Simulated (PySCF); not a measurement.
# CoH3S3: ligand-field states

What do calculations give for the ligand-field states of CoH3S3?

Computed with PySCF 2.14.0 and routines of our own; the level stands in each step. Atoms count from 0.

### 1 The starting structure

7 atoms, charge 0, states of the metal's open shell are computed; geometry from: model geometry, bond lengths from ionic radii.

### 2 Ligand-field states: state-averaged CASSCF

The job: settings as JSON, then the geometry in Å.

```
{"job": {"kind": "lf", "basis": {"metal": "x2c-TZVPall", "ligand": "x2c-SVPall"}, "nevpt": true}, "charge": 0, "metal": "Co", "open_shell": "d6"}
Co     0.000000     0.000000     0.000000
S      2.170000     0.000000     0.000000
H      2.420000     1.320000     0.000000
S     -1.085000     1.879275     0.000000
H     -2.353154     1.435781     0.000000
S     -1.085000    -1.879275     0.000000
H     -0.066846    -2.755781     0.000000
```

Method: state-averaged CASSCF of the metal d shell, SC-NEVPT2 on the averaged canonical orbitals, state-interaction spin-orbit coupling.

Command:

```bash
OMP_NUM_THREADS=1 python lf_run.py task.json out
```

One launch serves the whole session: the jobs run in the order shown.

Output:

```text
basis functions 117, electrons 78, active (6e, 5o)
stage 1: DIIS on the effective Fock matrix, level shift 0.30
cycle   1  E = -2579.6004885385  dE = -2.580e+03  max|g| = 3.756e+00
cycle   2  E = -2583.8699044612  dE = -4.269e+00  max|g| = 2.681e+00
cycle   3  E = -2580.6836098078  dE =  3.186e+00  max|g| = 3.758e+00
cycle   4  E = -2587.2884098865  dE = -6.605e+00  max|g| = 1.287e+00
cycle   5  E = -2588.4148027245  dE = -1.126e+00  max|g| = 3.331e-01
cycle   6  E = -2588.3531147654  dE =  6.169e-02  max|g| = 4.872e-01
cycle   7  E = -2588.4471370878  dE = -9.402e-02  max|g| = 3.515e-01
cycle   8  E = -2588.5760661689  dE = -1.289e-01  max|g| = 1.634e-01
cycle   9  E = -2588.6054198154  dE = -2.935e-02  max|g| = 6.590e-02
cycle  10  E = -2588.6116098249  dE = -6.190e-03  max|g| = 2.249e-02
cycle  11  E = -2588.6125157115  dE = -9.059e-04  max|g| = 1.039e-02
...
cycle  49  E = -2588.8889587388  dE = -2.149e-02  max|g| = 4.065e-02
cycle  50  E = -2588.8907477768  dE = -1.789e-03  max|g| = 5.033e-03
cycle  51  E = -2588.8910359125  dE = -2.881e-04  max|g| = 5.039e-03
cycle  52  E = -2588.8910723110  dE = -3.640e-05  max|g| = 1.355e-03
cycle  53  E = -2588.8910799368  dE = -7.626e-06  max|g| = 9.439e-04
cycle  54  E = -2588.8910806870  dE = -7.503e-07  max|g| = 2.863e-04
cycle  55  E = -2588.8910808391  dE = -1.520e-07  max|g| = 2.352e-04
cycle  56  E = -2588.8910808634  dE = -2.435e-08  max|g| = 9.553e-05
cycle  57  E = -2588.8910808680  dE = -4.617e-09  max|g| = 6.135e-05
cycle  58  E = -2588.8910808696  dE = -1.575e-09  max|g| = 1.952e-05
cycle  59  E = -2588.8910808698  dE = -2.137e-10  max|g| = 5.018e-06
converged average energy = -2588.8910808698

 mult deg   label        CASSCF/cm-1   NEVPT2/cm-1
   5   1   5A'                 0.0           0.0
   5   2   5E''             1487.6        8239.0
   5   2   5E'              6833.5       14442.4
   3   2   3E'             20333.1       18995.9
   3   1   3A''            20550.4       20660.8
   3   1   3A''            20684.5       21309.2
   3   1   3A'             23135.0       21626.1
   3   2   3E'             23865.0       23150.4
   3   1   3A'             25641.2       23783.0
   3   2   3E'             21304.5       24878.0
   3   2   3E''            22974.8       25377.5
   3   2   3E''            20983.6       25674.9
   3   2   3E''            23131.3       25756.3
   3   1   3A''            26397.7       26965.5
   3   1   3A''            25507.4       27424.0
   1   1   1A'             29581.1       27674.9
   1   1   1A'             29711.6       27730.3
   3   2   3E''            28193.4       28236.3
   3   1   3A'             24613.1       29450.8
   3   2   3E''            25908.2       29508.8
   1   1   1A'             31184.4       30003.1
   1   2   1E'             32245.6       33169.5
   1   1   1A''            34473.0       33512.3
   1   2   1E''            31289.1       33543.4
   1   2   1E''            31608.5       33605.6
   1   1   1A''            34531.7       34262.6
   3   2   3E'             30254.2       35317.2
   3   2   3E'             31109.4       35472.0
   3   1   3A'             28529.7       35529.2
   1   1   1A''            42288.0       35984.7
   1   1   1A''            42772.4       36235.5
   3   1   3A''            31785.9       36810.5
   1   2   1E'             38424.7       36946.8
   1   2   1E'             35119.2       37366.2
   1   1   1A''            33385.8       37386.3
   3   1   3A''            31805.2       37706.9
   1   2   1E'             33063.8       37769.8
   3   2   3E''            36631.0       37935.3
   1   1   1A''            33051.9       38569.0
   1   1   1A'             35852.0       38712.8
   3   2   3E'             36593.8       39102.6
   3   1   3A'             37467.2       40062.0
   1   2   1E''            35659.6       40150.3
   1   1   1A'             38828.3       40384.1
   1   2   1E'             37106.2       40758.6
   1   2   1E''            43104.9       43186.8
   1   1   1A'             46922.6       46596.6
   1   2   1E'             49016.0       47578.9
   3   1   3A'             56624.4       50481.2
   3   1   3A''            54481.3       50592.5
   3   1   3A''            54379.4       50916.9
   1   1   1A'             52762.9       53323.1
   3   2   3E'             57413.3       53480.8
   1   2   1E''            52548.9       53977.9
   3   2   3E''            56736.7       55026.3
   1   1   1A'             63056.7       55231.1
   1   2   1E'             64031.2       58287.6
   1   2   1E''            64435.3       59057.5
   3   2   3E''            62653.7       59665.2
   1   2   1E'             66608.4       64031.8

spin-orbit levels / cm-1
      0.00  x1  5A' 0.99
      8.62  x2  5A' 1.00
     34.29  x2  5A' 1.00
   7998.76  x2  5E'' 1.00
   8135.37  x2  5E'' 0.99
   8273.07  x1  5E'' 0.99
   8273.11  x1  5E'' 0.99
   8400.99  x1  5E'' 1.00
   8418.90  x1  5E'' 0.99
   8543.71  x2  5E'' 1.00
  14014.75  x2  5E' 1.00
  14260.41  x1  5E' 1.00
  14261.29  x1  5E' 1.00
  14487.74  x1  5E' 1.00
  14487.76  x1  5E' 1.00
  14697.94  x2  5E' 0.99
  14893.03  x1  5E' 0.99
  14893.52  x1  5E' 0.99
  18961.30  x2  3E' 0.97
  18972.98  x1  3E' 0.97
  18981.82  x1  3E' 0.96 3A'' 0.03
  19006.23  x2  3E' 1.00
  20634.99  x2  3A'' 0.89 3A'' 0.08
  20705.84  x1  3A'' 0.95 3E' 0.03
  21347.49  x1  3A'' 0.94
  21399.15  x2  3A'' 0.88 3A'' 0.08
  21498.37  x1  3A' 0.96
  21594.97  x2  3A' 0.96
  23150.89  x2  3E' 0.97
  23174.30  x1  3E' 0.96
```

Run time: 11 s. Hardware: 1 thread of AMD EPYC 9R45, shared host; peak memory 0.3 GiB.

From this job:

| quantity | value |
| --- | --- |
| spin-orbit constant ζ | 482 cm⁻¹ |

Powder susceptibility:

| T (K) | χT (cm³ K/mol) | μ(eff) |
| --- | --- | --- |
| 2 | 1.045 | 2.89 |
| 5 | 2.171 | 4.17 |
| 10 | 2.747 | 4.69 |
| 20 | 3.024 | 4.92 |
| 30 | 3.107 | 4.98 |
| 50 | 3.157 | 5.03 |
| 75 | 3.174 | 5.04 |
| 100 | 3.180 | 5.04 |
| 150 | 3.187 | 5.05 |
| 200 | 3.192 | 5.05 |
| 250 | 3.196 | 5.06 |
| 300 | 3.201 | 5.06 |

The fields below are evaluated on a grid from the run's orbitals.

The spin density lies nearest to Co0 86 %.

### 3 Ligand-field states: state-averaged CASSCF (x2c False)

The job: settings as JSON, then the geometry in Å.

```
{"job": {"kind": "lf", "basis": {"metal": "x2c-TZVPall", "ligand": "x2c-SVPall"}, "nevpt": true, "x2c": false}, "charge": 0, "metal": "Co", "open_shell": "d6"}
Co     0.000000     0.000000     0.000000
S      2.170000     0.000000     0.000000
H      2.420000     1.320000     0.000000
S     -1.085000     1.879275     0.000000
H     -2.353154     1.435781     0.000000
S     -1.085000    -1.879275     0.000000
H     -0.066846    -2.755781     0.000000
```

Method: state-averaged CASSCF of the metal d shell, SC-NEVPT2 on the averaged canonical orbitals, state-interaction spin-orbit coupling.

Output:

```text
basis functions 117, electrons 78, active (6e, 5o)
stage 1: DIIS on the effective Fock matrix, level shift 0.30
cycle   1  E = -2561.6165454494  dE = -2.562e+03  max|g| = 3.864e+00
cycle   2  E = -2566.0243666445  dE = -4.408e+00  max|g| = 2.724e+00
cycle   3  E = -2562.8210806461  dE =  3.203e+00  max|g| = 3.819e+00
cycle   4  E = -2569.6108004167  dE = -6.790e+00  max|g| = 1.332e+00
cycle   5  E = -2570.7641626953  dE = -1.153e+00  max|g| = 2.757e-01
cycle   6  E = -2569.1666655675  dE =  1.597e+00  max|g| = 1.207e+00
cycle   7  E = -2570.2731589594  dE = -1.106e+00  max|g| = 7.747e-01
cycle   8  E = -2570.2186572780  dE =  5.450e-02  max|g| = 8.030e-01
cycle   9  E = -2570.1577089830  dE =  6.095e-02  max|g| = 8.473e-01
cycle  10  E = -2570.1751503427  dE = -1.744e-02  max|g| = 8.338e-01
cycle  11  E = -2570.2924459223  dE = -1.173e-01  max|g| = 7.093e-01
cycle  12  E = -2570.2810955429  dE =  1.135e-02  max|g| = 7.123e-01
cycle  13  E = -2570.1143012147  dE =  1.668e-01  max|g| = 8.195e-01
cycle  14  E = -2569.9576721377  dE =  1.566e-01  max|g| = 9.140e-01
cycle  15  E = -2569.9985348535  dE = -4.086e-02  max|g| = 8.935e-01
stage 2: quasi-Newton rotations from the point of smallest gradient
cycle  17  E = -2570.9489744232  dE = -1.848e-01  max|g| = 1.955e-01
cycle  18  E = -2571.0984848578  dE = -1.495e-01  max|g| = 2.026e-01
cycle  20  E = -2571.1267208617  dE = -2.824e-02  max|g| = 1.636e-01
cycle  21  E = -2571.1450623361  dE = -1.834e-02  max|g| = 4.251e-02
cycle  22  E = -2571.1481774836  dE = -3.115e-03  max|g| = 9.622e-03
cycle  23  E = -2571.1485379370  dE = -3.605e-04  max|g| = 3.263e-03
cycle  24  E = -2571.1486062547  dE = -6.832e-05  max|g| = 1.028e-03
cycle  25  E = -2571.1486115163  dE = -5.262e-06  max|g| = 5.300e-04
cycle  26  E = -2571.1486132562  dE = -1.740e-06  max|g| = 2.568e-04
cycle  27  E = -2571.1486134373  dE = -1.811e-07  max|g| = 8.335e-05
cycle  28  E = -2571.1486134656  dE = -2.829e-08  max|g| = 1.989e-05
cycle  29  E = -2571.1486134673  dE = -1.660e-09  max|g| = 7.983e-06
converged average energy = -2571.1486134673

 mult deg   label        CASSCF/cm-1   NEVPT2/cm-1
   5   1   5A'                 0.0           0.0
   5   2   5E''             1265.5        8732.0
   5   2   5E'              6869.9       15118.5
   3   2   3E'             19961.6       18574.4
   3   1   3A''            20051.5       20342.2
   3   1   3A''            20159.5       21078.2
   3   1   3A'             22691.7       21325.3
   3   2   3E'             23434.6       22807.6
   3   1   3A'             25134.0       23312.0
   3   2   3E'             20598.6       24737.5
   3   2   3E''            22392.7       24929.9
   3   2   3E''            20502.2       25755.1
   3   2   3E''            22541.4       25844.0
   3   1   3A''            26085.9       26754.0
   1   1   1A'             29065.8       27139.8
   1   1   1A'             29229.3       27185.8
   3   1   3A''            25042.5       27352.5
   3   2   3E''            27860.1       27915.9
   3   1   3A'             24182.7       29463.2
   1   1   1A'             30528.3       29486.4
   3   2   3E''            25517.1       29829.2
   1   1   1A''            33885.1       32807.4
   1   2   1E'             31623.9       32878.3
   1   2   1E''            30939.0       33215.3
   1   2   1E''            30617.5       33403.2
   1   1   1A''            34015.7       34033.0
   1   1   1A''            41308.1       35221.1
   3   2   3E'             29809.6       35477.0
   1   1   1A''            41912.2       35490.7
   3   2   3E'             30725.2       35592.1
   3   1   3A'             28095.2       35903.9
   3   1   3A''            31359.7       36692.9
   1   1   1A''            32709.7       37028.6
   1   2   1E'             34604.0       37227.0
   1   2   1E'             37797.7       37656.6
   1   2   1E'             32457.7       37694.2
   3   2   3E''            36036.1       37725.8
   3   1   3A''            31395.8       37769.1
   1   1   1A'             35348.3       38515.0
   1   1   1A''            32382.2       38520.1
   3   2   3E'             36175.4       39207.4
   1   2   1E'             36450.3       39450.8
   1   1   1A'             38033.2       39911.4
   3   1   3A'             36904.9       40022.9
   1   2   1E''            35107.3       40039.3
   1   2   1E''            42400.6       42938.6
   1   1   1A'             46506.5       46442.5
   1   2   1E'             48119.5       47007.3
   3   1   3A'             55753.5       49834.9
   3   1   3A''            53670.1       50226.6
   3   1   3A''            53582.7       50726.5
   3   2   3E'             56475.6       52848.3
   1   1   1A'             52179.8       53131.7
   1   2   1E''            51826.4       53533.5
   1   1   1A'             61962.6       54196.8
   3   2   3E''            55988.5       54866.3
   1   2   1E'             63113.5       57623.6
   1   2   1E''            63463.6       58372.0
   3   2   3E''            61863.2       58992.2
   1   2   1E'             65729.4       63343.4

spin-orbit levels / cm-1
      0.00  x1  5A' 0.99
      8.32  x2  5A' 1.00
     33.11  x2  5A' 1.00
   8486.86  x1  5E'' 1.00
   8486.87  x1  5E'' 1.00
   8624.54  x2  5E'' 0.99
   8763.17  x2  5E'' 0.99
   8892.44  x1  5E'' 1.00
   8908.66  x1  5E'' 0.99
   9034.45  x2  5E'' 1.00
  14689.55  x2  5E' 0.99
  14933.70  x1  5E' 0.99
  14935.36  x1  5E' 1.00
  15159.73  x2  5E' 0.99
  15367.53  x2  5E' 0.99
  15559.47  x1  5E' 0.99
  15560.09  x1  5E' 0.99
  18540.46  x2  3E' 0.97
  18548.87  x1  3E' 0.97
  18560.15  x1  3E' 0.97 3A'' 0.03
  18585.94  x2  3E' 1.00
  20318.68  x2  3A'' 0.90 3A'' 0.07
  20385.49  x1  3A'' 0.95 3E' 0.03
  21114.13  x1  3A'' 0.95
  21163.44  x2  3A'' 0.90 3A'' 0.07
  21198.04  x1  3A' 0.96
  21296.49  x2  3A' 0.96
  22824.99  x2  3E' 0.97
  22836.12  x2  3E' 0.96
  22874.81  x1  3E' 0.98
```

Run time: 8 s. Hardware: 1 thread of AMD EPYC 9R45, shared host; peak memory 0.31 GiB.

From this job:

| quantity | value |
| --- | --- |
| spin-orbit constant ζ | 482 cm⁻¹ |

Powder susceptibility:

| T (K) | χT (cm³ K/mol) | μ(eff) |
| --- | --- | --- |
| 2 | 1.075 | 2.93 |
| 5 | 2.200 | 4.19 |
| 10 | 2.753 | 4.69 |
| 20 | 3.019 | 4.91 |
| 30 | 3.099 | 4.98 |
| 50 | 3.146 | 5.02 |
| 75 | 3.162 | 5.03 |
| 100 | 3.168 | 5.03 |
| 150 | 3.174 | 5.04 |
| 200 | 3.179 | 5.04 |
| 250 | 3.183 | 5.04 |
| 300 | 3.187 | 5.05 |

### 4 Ligand-field states: state-averaged CASSCF (squeeze 0.4)

The job: settings as JSON, then the geometry in Å.

```
{"job": {"kind": "lf", "basis": {"metal": "x2c-TZVPall", "ligand": "x2c-SVPall"}, "nevpt": true, "max_cycle": 83}, "charge": 0, "metal": "Co", "open_shell": "d6"}
Co     0.000000     0.000000     0.000000
S      0.868000     0.000000     0.000000
H      2.420000     1.320000     0.000000
S     -1.085000     1.879275     0.000000
H     -2.353154     1.435781     0.000000
S     -1.085000    -1.879275     0.000000
H     -0.066846    -2.755781     0.000000
```

With the program's defaults for keys left out, this is: state-averaged CASSCF of the metal d shell, SC-NEVPT2 on the averaged canonical orbitals, state-interaction spin-orbit coupling.

Output:

```text
basis functions 117, electrons 78, active (6e, 5o)
stage 1: DIIS on the effective Fock matrix, level shift 0.30
cycle   1  E = -2580.4235088924  dE = -2.580e+03  max|g| = 1.774e+00
cycle   2  E = -2582.1444571469  dE = -1.721e+00  max|g| = 7.247e-01
cycle   3  E = -2582.2928328436  dE = -1.484e-01  max|g| = 2.010e-01
cycle   4  E = -2582.3115180599  dE = -1.869e-02  max|g| = 2.011e-01
cycle   5  E = -2582.3532011970  dE = -4.168e-02  max|g| = 9.282e-02
cycle   6  E = -2582.3708414468  dE = -1.764e-02  max|g| = 5.472e-02
cycle   7  E = -2582.3736115043  dE = -2.770e-03  max|g| = 9.373e-02
cycle   8  E = -2582.3144862738  dE =  5.913e-02  max|g| = 2.355e-01
cycle   9  E = -2582.2398722667  dE =  7.461e-02  max|g| = 3.397e-01
cycle  10  E = -2582.1635300690  dE =  7.634e-02  max|g| = 4.323e-01
cycle  11  E = -2582.1085161802  dE =  5.501e-02  max|g| = 4.690e-01
cycle  12  E = -2582.1106226687  dE = -2.106e-03  max|g| = 5.544e-01
cycle  13  E = -2582.2111154628  dE = -1.005e-01  max|g| = 6.023e-01
cycle  14  E = -2582.2055354510  dE =  5.580e-03  max|g| = 6.103e-01
cycle  15  E = -2582.2058591850  dE = -3.237e-04  max|g| = 6.070e-01
stage 2: quasi-Newton rotations from the point of smallest gradient
cycle  17  E = -2582.3879373207  dE = -1.710e-02  max|g| = 4.312e-02
cycle  18  E = -2582.4378397417  dE = -4.990e-02  max|g| = 1.279e-01
cycle  19  E = -2582.4467175478  dE = -8.878e-03  max|g| = 2.041e-01
cycle  21  E = -2582.8555266100  dE = -4.088e-01  max|g| = 3.004e-01
cycle  22  E = -2583.2308767987  dE = -3.754e-01  max|g| = 3.184e-01
cycle  24  E = -2583.5191812478  dE = -2.883e-01  max|g| = 2.331e-01
cycle  25  E = -2583.7265150271  dE = -2.073e-01  max|g| = 2.288e-01
cycle  28  E = -2583.7872933544  dE = -6.078e-02  max|g| = 1.084e-01
cycle  29  E = -2583.9031625193  dE = -1.159e-01  max|g| = 6.503e-02
cycle  30  E = -2583.9307611410  dE = -2.760e-02  max|g| = 6.071e-02
cycle  32  E = -2583.9377239865  dE = -6.963e-03  max|g| = 9.652e-02
cycle  33  E = -2583.9478316573  dE = -1.011e-02  max|g| = 6.976e-02
cycle  34  E = -2583.9528572922  dE = -5.026e-03  max|g| = 3.423e-02
cycle  35  E = -2583.9593792172  dE = -6.522e-03  max|g| = 2.715e-02
cycle  36  E = -2583.9644666834  dE = -5.087e-03  max|g| = 3.964e-02
cycle  38  E = -2583.9668957638  dE = -2.429e-03  max|g| = 3.845e-02
cycle  39  E = -2583.9679193297  dE = -1.024e-03  max|g| = 2.356e-02
cycle  40  E = -2583.9688337674  dE = -9.144e-04  max|g| = 9.240e-03
cycle  41  E = -2583.9691123672  dE = -2.786e-04  max|g| = 4.325e-03
cycle  42  E = -2583.9692564597  dE = -1.441e-04  max|g| = 3.440e-03
cycle  43  E = -2583.9692950675  dE = -3.861e-05  max|g| = 1.386e-03
cycle  44  E = -2583.9693005015  dE = -5.434e-06  max|g| = 4.600e-04
cycle  45  E = -2583.9693016115  dE = -1.110e-06  max|g| = 3.128e-04
cycle  46  E = -2583.9693018560  dE = -2.445e-07  max|g| = 7.256e-05
cycle  47  E = -2583.9693019100  dE = -5.405e-08  max|g| = 3.837e-05
cycle  48  E = -2583.9693019262  dE = -1.620e-08  max|g| = 1.955e-05
cycle  49  E = -2583.9693019303  dE = -4.085e-09  max|g| = 8.849e-06
converged average energy = -2583.9693019303

 mult deg   label        CASSCF/cm-1   NEVPT2/cm-1
   3   1   3A''                0.0           0.0
   1   1   1A''              555.5         778.2
   1   1   1A'              1652.2        4744.9
   1   1   1A'             25453.2        5627.7
   3   1   3A'              1553.5        6373.0
   1   1   1A''            12525.8        8547.3
   3   1   3A''            11222.6        9066.3
   3   1   3A''            15420.8        9300.8
   1   1   1A''            19341.2       11687.8
   1   1   1A'             19284.9       16400.7
   3   1   3A'             11225.7       16888.7
   3   1   3A'             15759.0       17044.8
   5   1   5A'             10808.6       18349.1
   3   1   3A'             17311.7       19741.4
   1   1   1A'             18318.1       20942.4
   5   1   5A''            20183.9       23939.2
   3   1   3A''            35648.6       25915.8
   1   1   1A'             65374.3       26292.2
   1   1   1A''            31925.9       26321.6
   3   1   3A''            26298.8       28283.1
   1   1   1A''            38977.5       29060.7
   3   1   3A''            29106.5       29108.5
   3   1   3A''            27753.4       29483.0
   1   1   1A'             30596.2       29882.6
   3   1   3A'             39697.9       30408.8
   3   1   3A'             33869.6       30842.8
   1   1   1A''            29257.4       32872.6
   3   1   3A'             32748.4       34357.3
   1   1   1A'             54133.1       34602.7
   1   1   1A'             60399.3       36090.2
   3   1   3A'             79183.6       37209.2
   1   1   1A'             55873.6       38403.1
   3   1   3A''            49150.0       38598.8
   1   1   1A'             40256.8       38745.8
   5   1   5A''            37459.1       40173.6
   1   1   1A''            50478.3       40792.9
   3   1   3A''            41837.1       41224.8
   1   1   1A'             62733.2       41320.5
   5   1   5A'             37644.3       41780.8
   3   1   3A''            66084.2       41846.2
   3   1   3A'             43619.0       43948.2
   3   1   3A''            49859.5       44402.7
   3   1   3A''            71670.1       44871.3
   3   1   3A'             43498.2       45076.6
   1   1   1A''            50916.4       45444.0
   1   1   1A'             45889.2       45961.6
   3   1   3A'             58641.4       45985.6
   1   1   1A''            52643.8       46837.1
   1   1   1A''            76621.2       47050.2
   1   1   1A''            70083.7       47619.1
   3   1   3A''            50991.1       49029.6
   3   1   3A'            113433.0       50991.1
   1   1   1A'             71267.7       51196.2
   1   1   1A''            67242.7       51329.5
   3   1   3A''            64956.3       51502.1
   3   1   3A''            77586.8       52247.0
   3   1   3A''            75379.7       52354.7
   1   1   1A''            78831.7       53286.2
   3   1   3A'             56685.5       54065.2
   3   1   3A'             73453.7       56767.4

spin-orbit levels / cm-1
      0.00  x1  3A'' 1.00
      0.19  x1  3A'' 1.00
      0.30  x1  3A'' 1.00
    778.21  x1  1A'' 1.00
   4743.91  x1  1A' 1.00
   5622.86  x1  1A' 1.00
   6372.79  x1  3A' 1.00
   6373.18  x1  3A' 1.00
   6374.44  x1  3A' 1.00
   8547.84  x1  1A'' 1.00
   9065.94  x1  3A'' 0.99
   9067.05  x1  3A'' 1.00
   9067.08  x1  3A'' 0.99
   9304.44  x1  3A'' 1.00
   9305.46  x1  3A'' 0.99
   9308.02  x1  3A'' 0.99
  11690.58  x1  1A'' 1.00
  16403.84  x1  1A' 1.00
  16889.35  x1  3A' 1.00
  16889.58  x1  3A' 1.00
  16889.60  x1  3A' 1.00
  17046.83  x1  3A' 1.00
  17046.93  x1  3A' 1.00
  17047.14  x1  3A' 1.00
  18349.99  x2  5A' 1.00
  18350.42  x1  5A' 1.00
  18350.53  x1  5A' 1.00
  18350.64  x1  5A' 1.00
  19741.12  x1  3A' 1.00
  19741.42  x1  3A' 1.00
```

It took 7.3 s on 1 thread of AMD EPYC 9R45, shared host; peak memory 0.3 GiB.

It converged, yet the result is unsound: one atom of the first bond was moved so that the bond is 0.4 times as long.

### 5 Outcome

| quantity | value |
| --- | --- |
| spin-orbit constant ζ (step 2, state-averaged CASSCF) | 482 cm⁻¹ |
| ground multiplicity, μ(eff) at 300 K (step 2, 3 donors at 2.17 Å) | 5, 5.06 μB |
| spin-orbit constant ζ (step 3, state-averaged CASSCF (x2c False)) | 482 cm⁻¹ |
| ground multiplicity, μ(eff) at 300 K (step 3, 3 donors at 2.17 Å) | 5, 5.05 μB |
| runs | 0 failed, 1 ended on unsound input |

**Reading.** In step 2, χT goes from 1.04 at 2 K to 3.20 cm³ K/mol at 300 K, as higher levels fill or mix in.
